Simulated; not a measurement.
# Sb2Au: other elements on the same sites

An exercise on one series of results from a longer session: the logs are not shown, and one member is left open.

Method: DFT PBEsol, scalar-relativistic, plane waves, PAW.

1 further run of the same task is left out (set aside as unsound or not needed). Runs told in other sessions of the task aren't counted.

## The structure to begin with

The structure is cubic, space group Fm-3m (No. 225). Conventional cell: a = 6.775 Å, b = 6.775 Å, c = 6.775 Å, α = 90.00°, β = 90.00°, γ = 90.00°. Sb (site symmetry -43m) has 4 Au at 2.93 Å in its first shell of neighbours. Around Au (site symmetry m-3m) lie 8 Sb at 2.93 Å.

Coordinates:

```
CELL_PARAMETERS angstrom
0.00000 3.38763 3.38763
3.38763 0.00000 3.38763
3.38763 3.38763 0.00000
ATOMIC_POSITIONS crystal
Sb 0.25000 0.25000 0.25000
Sb 0.75000 0.75000 0.75000
Au 0.00000 0.00000 0.00000
```

It is the result of an earlier relaxation at this level (volume 25.92 Å³/atom; gap on the mesh: none (metal)).

Set-up of the first run:

input.yaml

```yaml
crystal:
  lattice:
    - [0.0, 3.1640700383, 3.1640700383]
    - [3.1640700383, 0.0, 3.1640700383]
    - [3.1640700383, 3.1640700383, 0.0]
  atoms:
    - { symbol: As, position: [0.25, 0.25, 0.25] }
    - { symbol: As, position: [0.75, 0.75, 0.75] }
    - { symbol: Au, position: [0.0, 0.0, 0.0] }
basis:
  ecutwfc: 420
kpoints:
  mp_grid: { grid: [6, 6, 6] }
hamiltonian:
  xc: pbesol
scf:
  occupations: { method: gaussian, width: 0.1 }
output:
  forces: true
  stress: true
  eigenvalues: true
```

Started as:

```bash
$ dft run input.yaml --threads 1 --pin off --max-ram 2560MiB --backend cpu --events-out ev --progress --plain --runs-dir out
```

Among the steps run: Probe: one point at the start (As2Au); Full relaxation (As2Au); Quick check of gap, pressure and forces (AgSb2); The relaxation (AgSb2); A first look at the start (Ta2Au); Rough relaxation on the coarse mesh (Ta2Au); Relaxing cell and atoms (Ta2Au).

One table of the session follows, with a row left open; its other results are not shown here.

It belongs to the step «The crystals compared». Lengths are those of the vectors of the cell that was run:

| swap | volume (Å³/atom) | a (Å) | b (Å) | c (Å) | ΔH_f (eV/atom) |
| --- | --- | --- | --- | --- | --- |
| none | 25.92 | 4.791 | 4.791 | 4.791 | 0.061 |
| Sb → Al | 18.02 | 4.244 | 4.244 | 4.244 | -0.449 |
| Sb → W | 18.72 | 4.298 | 4.298 | 4.298 | 1.435 |
| Sb → As | 20.61 | 4.438 | 4.438 | 4.438 | 0.170 |
| Au → Ag | 25.82 | 4.785 | 4.785 | 4.785 | 0.137 |
| Sb → Ta | ? | ? | ? | ? | ? |

**Question.** Estimate the row for Sb → Ta.

The run gave: volume (Å³/atom): 20.25; a (Å): 4.413; b (Å): 4.413; c (Å): 4.413; ΔH_f (eV/atom): 0.723. In the column «volume (Å³/atom)» it lies between Sb → W (18.72) and Sb → As (20.61).

Lengths are those of the computed cell. ΔH_f is taken against the elements in their standard states, computed with the same functional; temperature and zero-point motion are left out. Rows of earlier swaps come from the sessions before.

Wall-clock times with 3 atoms in the input: PBEsol single point (3 runs), 1.7 to 2.1 s each; PBEsol cell relaxation (7 runs), 11 to 42 s each. They ran on one thread of Arm Neoverse V1 or Arm Neoverse V2. Each time covers all that its run computed. The hosts were shared, and the program was a development build.
